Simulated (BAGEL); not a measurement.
# GaHClO (SMILES [O][GaH][Cl]): UHF/STO-3G (density fitting with qzvpp-jkfit)

What is the electronic atomisation energy of GaHClO at UHF/STO-3G (density fitting with qzvpp-jkfit)? 

The calculation is run with BAGEL 1.2.2.

18 further runs of the same task are left out: 4 that didn't finish, 14 set aside as unsound or not needed.

**1. The system as given**

The species is GaHClO (4 atoms), meant as a doublet with charge 0. As SMILES, `[O][GaH][Cl]`. The shape is that of a PBE0-D4/def2-TZVP optimisation.

Bond lengths: O1–Ga2 1.796 Å, Ga2–Cl3 2.128 Å, Ga2–H4 1.543 Å. Angles: O1–Ga2–Cl3 112.7°, O1–Ga2–H4 122.7°, Cl3–Ga2–H4 124.6°.

**2. The energy at UHF/STO-3G (density fitting with qzvpp-jkfit)**

The input, input.json:

```json
{ "bagel" : [

{
  "title" : "molecule",
  "basis" : "sto-3g",
  "df_basis" : "qzvpp-jkfit",
  "angstrom" : true,
  "geometry" : [
    { "atom" : "O", "xyz" : [   -1.739800,   -0.117700,   -0.212200 ] },
    { "atom" : "Ga", "xyz" : [    0.030900,    0.144300,   -0.061200 ] },
    { "atom" : "Cl", "xyz" : [    1.050700,   -1.557300,    0.708800 ] },
    { "atom" : "H", "xyz" : [    0.713700,    1.470500,   -0.455700 ] }
  ]
},
{
  "title" : "uhf",
  "nopen" : 1
},
{
  "title" : "print",
  "file" : "orbitals.molden",
  "orbitals" : true
}

]}
```

The run is started by

```
$ BAGEL_NUM_THREADS=1 BAGEL input.json > input.out
```

What it wrote:

```text
* using 1 threads per process

  ===============================================================
  ===============================================================

  *** Geometry ***

  { "atom" : "O", "xyz" : [     -3.287746,     -0.222421,     -0.401000 ] },
  { "atom" : "Ga", "xyz" : [      0.058393,      0.272687,     -0.115651 ] },
  { "atom" : "Cl", "xyz" : [      1.985535,     -2.942870,      1.339438 ] },
  { "atom" : "H", "xyz" : [      1.348698,      2.778842,     -0.861148 ] },

  Number of auxiliary basis functions:      489

  Since a DF basis is specified, we compute 2- and 3-index integrals:
    o Being stored without compression. Storage requirement is 0.004 GB

  Number of basis functions:       33
  Number of electrons      :       57

    * METHOD: MOLECULE                             0.17

  *** Open-shell HF ***

  === Nuclear Repulsion ===
   240.9364549103

      * DIIS with orbital gradients will be used.

  === UHF iteration (sto-3g) ===
      0      -2429.38844217          0.06799625           0.05
      1      -2427.65443031          0.15644382           0.05
      2      -2427.19806558          0.15734919           0.05
[... 23 lines of this table left out ...]
     26      -2429.93759473          0.00000001           0.05
    * SCF iteration converged.

    * S^2 (UHF) is 0.7690

    * Permanent dipole moment:
           (    0.134218,    -0.851138,     0.332252) a.u.

    * METHOD: UHF                                  1.49

    * METHOD: PRINT                                0.00

  ===============================================================
```

Wall time 1.8 s (1 thread of Arm Neoverse V1, shared host).

**3. The Cl atom**

The input, job.json:

```json
{ "bagel": [

{
  "title": "molecule",
  "basis": "sto-3g",
  "df_basis": "qzvpp-jkfit",
  "angstrom": "true",
  "geometry": [
    { "atom": "Cl", "xyz": [    0.000000,    0.000000,    0.000000 ] }
  ]
},
{
  "title": "uhf",
  "nopen": 1
},
{
  "title": "print",
  "file": "orbitals.molden",
  "orbitals": "true"
}

]}
```

Run the same way, it converges to -454.54245 Eh (log not shown).

**4. The Ga atom, same level**

The input, job.json:

```json
{ "bagel" : [

{
  "title" : "molecule",
  "basis" : "sto-3g",
  "df_basis" : "qzvpp-jkfit",
  "angstrom" : "true",
  "geometry" : [
    { "atom" : "Ga", "xyz" : [       0.000000,       0.000000,       0.000000 ] }
  ]
},

{
  "title" : "uhf",
  "nopen" : 1
},

{
  "title" : "print",
  "file" : "orbitals.molden",
  "orbitals" : "true"
}

]}
```

Run the same way, it converges to -1900.72867 Eh (log not shown).

**5. The H atom, same level**

The input, input.json:

```json
{ "bagel": [

{
  "title": "molecule",
  "basis": "sto-3g",
  "df_basis": "qzvpp-jkfit",
  "angstrom": true,
  "geometry": [
    { "atom": "H", "xyz": [    0.000000,    0.000000,    0.000000 ] }
  ]
},
{ "title": "uhf", "nopen": 1 },
{ "title": "print", "file": "orbitals.molden", "orbitals": true }

]}
```

Run the same way, it converges to -0.46658 Eh (log not shown).

**6. The O atom, same level**

The input, hf.json:

```json
{ "bagel" : [

{
  "title" : "molecule",
  "basis" : "sto-3g",
  "df_basis" : "qzvpp-jkfit",
  "angstrom" : "true",
  "geometry" : [
    { "atom" : "O", "xyz" : [       0.000000,       0.000000,       0.000000 ] }
  ]
},

{
  "title" : "uhf",
  "nopen" : 2
},

{
  "title" : "print",
  "file" : "orbitals.molden",
  "orbitals" : "true"
}

]}
```

Run the same way, it converges to -73.80422 Eh (log not shown).

**7. Results**

At UHF/STO-3G (density fitting with qzvpp-jkfit):

| quantity | value |
| --- | --- |
| molecule: total energy | -2429.93759 Eh |
| molecule: dipole moment | 2.35 D |
| molecule: ⟨S²⟩ | 0.769 |
| Cl atom: total energy | -454.54245 Eh |
| Cl atom: dipole moment | 0.00 D |
| Cl atom: ⟨S²⟩ | 0.750 |
| Ga atom: total energy | -1900.72867 Eh |
| Ga atom: dipole moment | 0.00 D |
| Ga atom: ⟨S²⟩ | 0.750 |
| H atom: total energy | -0.46658 Eh |
| H atom: dipole moment | 0.00 D |
| H atom: ⟨S²⟩ | 0.750 |
| O atom: total energy | -73.80422 Eh |
| O atom: dipole moment | 0.00 D |
| O atom: ⟨S²⟩ | 2.000 |
| electronic atomisation energy | 10.767 eV |

What this shows: Taking the molecule apart into free atoms costs 10.77 eV (248 kcal/mol), before zero-point energy and without spin-orbit coupling. Hartree–Fock lacks the correlation of the bonding pairs, which as a rule makes this value much too low; in minimal bases other errors can mask that. In a minimal basis such a difference can be off by several eV, whatever the method.
